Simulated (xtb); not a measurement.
# CH8BNP− (SMILES C[BH-](N)P) at GFN2-xTB

What is the energy change on altering one bond length of CH8BNP− at GFN2-xTB? 

The calculation is run with xtb 6.7.1.

2 further runs of the same task are left out: 2 set aside as unsound or not needed.

**1. Starting point**

The species is CH8BNP− (12 atoms), meant as a singlet with charge -1. As SMILES, `C[BH-](N)P`. The shape is that of a GFN2-xTB optimisation. This is one conformer, not always the lowest.

Bond lengths: C1–B2 1.630 Å, B2–N3 1.517 Å, B2–P4 2.120 Å, C1–H5 1.092 Å, C1–H6 1.092 Å, C1–H7 1.093 Å, B2–H8 1.209 Å, N3–H9 1.014 Å, N3–H10 1.014 Å, P4–H11 1.381 Å, P4–H12 1.384 Å. Some angles: C1–B2–N3 111.4°, C1–B2–P4 106.8°, N3–B2–P4 109.4°, C1–B2–H8 113.6°, N3–B2–H8 110.7°, P4–B2–H8 104.6°, B2–C1–H5 111.9°, B2–C1–H6 112.2°, B2–C1–H7 111.0°, B2–N3–H9 112.3°.

**2. Energy and forces at GFN2-xTB**

Input file mol.coord:

```
$coord
     -1.989994992798      2.024614775402      0.012075349936  c
      0.355192922385      0.139253918124      0.674821199104  b
      2.858286352541      1.244573625679     -0.179675159929  n
     -0.327867482623     -3.287537641750     -1.285694066150  p
     -3.806267462960      1.221802425877      0.576725515975  h
     -2.112619321025      2.437047502101     -2.006473404605  h
     -1.787473044022      3.831665382075      0.989989722169  h
      0.448620981986     -0.463304153975      2.875841908239  h
      4.318213167382      0.033448152406      0.095261093942  h
      2.844737016228      1.685824675779     -2.044702564106  h
     -2.236963300026     -4.165504399251      0.261727068261  h
      1.436135162932     -4.701846467943      0.030084439904  h
$end
```

Command:

```
$ xtb mol.coord --grad --json -c -1 > mol.out
```

What it wrote:

```text
* xtb version 6.7.1
[...]
          :  # basis functions                  30          :
[...]
          :  # electrons                        26          :
[...]
          :  Hamiltonian                  GFN2-xTB          :
[...]
          :  net charge                         -1          :
          :  unpaired electrons                  0          :
[...]
   *** convergence criteria satisfied after 11 iterations ***
[...]
         ::                     SUMMARY                     ::
         :::::::::::::::::::::::::::::::::::::::::::::::::::::
         :: total energy             -13.089982860410 Eh    ::
         :: gradient norm              0.000540621399 Eh/a0 ::
         :: HOMO-LUMO gap              3.806970537479 eV    ::
         ::.................................................::
         :: SCC energy               -13.223103892720 Eh    ::
         :: -> isotropic ES            0.152238847437 Eh    ::
         :: -> anisotropic ES          0.009760907991 Eh    ::
         :: -> anisotropic XC          0.007772252430 Eh    ::
         :: -> dispersion             -0.008006339491 Eh    ::
         :: repulsion energy           0.133121032310 Eh    ::
         :: add. restraining           0.000000000000 Eh    ::
         :: total charge              -1.000000000000 e     ::
         :::::::::::::::::::::::::::::::::::::::::::::::::::::
[...]
        13        2.0000           -0.1457526              -3.9661 (HOMO)
        14                         -0.0058490              -0.1592 (LUMO)
[...]
     #   Z          covCN         q      C6AA      α(0)
     1   6 c        3.671    -0.154    23.755     6.986
     2   5 b        3.552     0.283    17.351     6.882
     3   7 n        2.560    -0.447    31.731     8.366
     4  15 p        2.872    -0.562   188.088    24.645
     5   1 h        0.924    -0.033     3.696     3.006
     6   1 h        0.924    -0.029     3.604     2.969
     7   1 h        0.924    -0.033     3.690     3.004
     8   1 h        0.922    -0.215    12.050     5.429
     9   1 h        0.860     0.086     1.933     2.178
    10   1 h        0.860     0.091     1.883     2.150
    11   1 h        0.977     0.008     2.922     2.671
    12   1 h        0.977     0.004     2.982     2.698
[...]
molecular dipole:
                 x           y           z       tot (Debye)
 q only:        0.079       0.989       0.203
   full:        0.032       0.945       0.192       2.451
molecular quadrupole (traceless):
[...]
          | TOTAL ENERGY              -13.089982860410 Eh   |
          | GRADIENT NORM               0.000540621399 Eh/α |
          | HOMO-LUMO GAP               3.806970537479 eV   |
           -------------------------------------------------
[...]
```

Standard error:

```text
normal termination of xtb
```

Run time: 0.034 s. Hardware: 1 thread of Intel Xeon Platinum 8488C (Sapphire Rapids), shared host.

**3. The distorted shape, same level**

Input file in.coord:

```
$coord angs
    -1.3331020     1.2959070    -0.2024950  C
    -0.0920820     0.2982170     0.1482150  B
     1.2324980     0.8831270    -0.3039650  N
    -0.4535420    -1.5151630    -0.8892450  P
    -2.2942320     0.8710770     0.0963050  H
    -1.3979920     1.5141570    -1.2706650  H
    -1.2259320     2.2521570     0.3149950  H
    -0.0426420    -0.0206430     1.3129450  H
     2.0050580     0.2422270    -0.1584750  H
     1.2253280     1.1166270    -1.2908950  H
    -1.4637920    -1.9797630    -0.0703850  H
     0.7599700    -2.4881100     0.0159200  H
$end
```

Command:

```
$ xtb in.coord --grad --gfn 2 -c -1 -P 1 > in.out
```

What it wrote:

```text
* xtb version 6.7.1
[...]
          :  # basis functions                  30          :
[...]
          :  # electrons                        26          :
[...]
          :  Hamiltonian                  GFN2-xTB          :
[...]
          :  net charge                         -1          :
          :  unpaired electrons                  0          :
[...]
   *** convergence criteria satisfied after 12 iterations ***
[...]
         ::                     SUMMARY                     ::
         :::::::::::::::::::::::::::::::::::::::::::::::::::::
         :: total energy             -13.063863908804 Eh    ::
         :: gradient norm              0.063142052360 Eh/a0 ::
         :: HOMO-LUMO gap              2.441497841802 eV    ::
         ::.................................................::
         :: SCC energy               -13.187290600967 Eh    ::
         :: -> isotropic ES            0.150477015626 Eh    ::
         :: -> anisotropic ES          0.010570637165 Eh    ::
         :: -> anisotropic XC          0.009071284863 Eh    ::
         :: -> dispersion             -0.008526327528 Eh    ::
         :: repulsion energy           0.123426692163 Eh    ::
         :: add. restraining           0.000000000000 Eh    ::
         :: total charge              -1.000000000000 e     ::
         :::::::::::::::::::::::::::::::::::::::::::::::::::::
[...]
        13        2.0000           -0.1464775              -3.9859 (HOMO)
        14                         -0.0567541              -1.5444 (LUMO)
[...]
     #   Z          covCN         q      C6AA      α(0)
     1   6 C        3.671    -0.157    23.817     6.995
     2   5 B        3.552     0.268    17.562     6.923
     3   7 N        2.560    -0.445    31.681     8.359
     4  15 P        2.581    -0.340   179.644    24.294
     5   1 H        0.924    -0.033     3.692     3.005
     6   1 H        0.924    -0.029     3.621     2.976
     7   1 H        0.924    -0.028     3.595     2.965
     8   1 H        0.922    -0.204    11.095     5.209
     9   1 H        0.860     0.090     1.889     2.153
    10   1 H        0.860     0.089     1.898     2.158
    11   1 H        0.977     0.006     2.947     2.682
    12   1 H        0.686    -0.218    13.253     5.802
[...]
molecular dipole:
                 x           y           z       tot (Debye)
 q only:        0.124       0.979       0.252
   full:        0.108       0.879       0.301       2.377
molecular quadrupole (traceless):
[...]
          | TOTAL ENERGY              -13.063863908804 Eh   |
          | GRADIENT NORM               0.063142052360 Eh/α |
          | HOMO-LUMO GAP               2.441497841802 eV   |
           -------------------------------------------------
[...]
```

Standard error:

```text
normal termination of xtb
```

Wall time 0.038 s (1 thread of Intel Xeon Platinum 8488C (Sapphire Rapids), shared host).

**4. Summary of results**

Level: GFN2-xTB.

| quantity | value |
| --- | --- |
| first shape: total energy | -13.08998 Eh |
| first shape: HOMO energy | -3.97 eV |
| first shape: LUMO energy | -0.16 eV |
| first shape: HOMO–LUMO gap | 3.81 eV |
| first shape: dispersion energy | -21.02 kJ/mol |
| first shape: largest force on an atom | 0.017 eV/Å |
| first shape: mean polarisability (D4 model) | 71.0 bohr³ |
| distorted shape: total energy | -13.06386 Eh |
| distorted shape: HOMO energy | -3.99 eV |
| distorted shape: LUMO energy | -1.54 eV |
| distorted shape: HOMO–LUMO gap | 2.44 eV |
| distorted shape: dispersion energy | -22.39 kJ/mol |
| distorted shape: largest force on an atom | 2.280 eV/Å |
| distorted shape: mean polarisability (D4 model) | 73.5 bohr³ |
| energy change with the P4–H12 bond stretched from 1.384 to 1.800 Å | 0.711 eV |

With the P4–H12 bond stretched from 1.384 to 1.800 Å the energy rises by 0.71 eV (68.6 kJ/mol). Mulliken charges (distorted shape) run from -0.45 on N3 to +0.27 on B2.
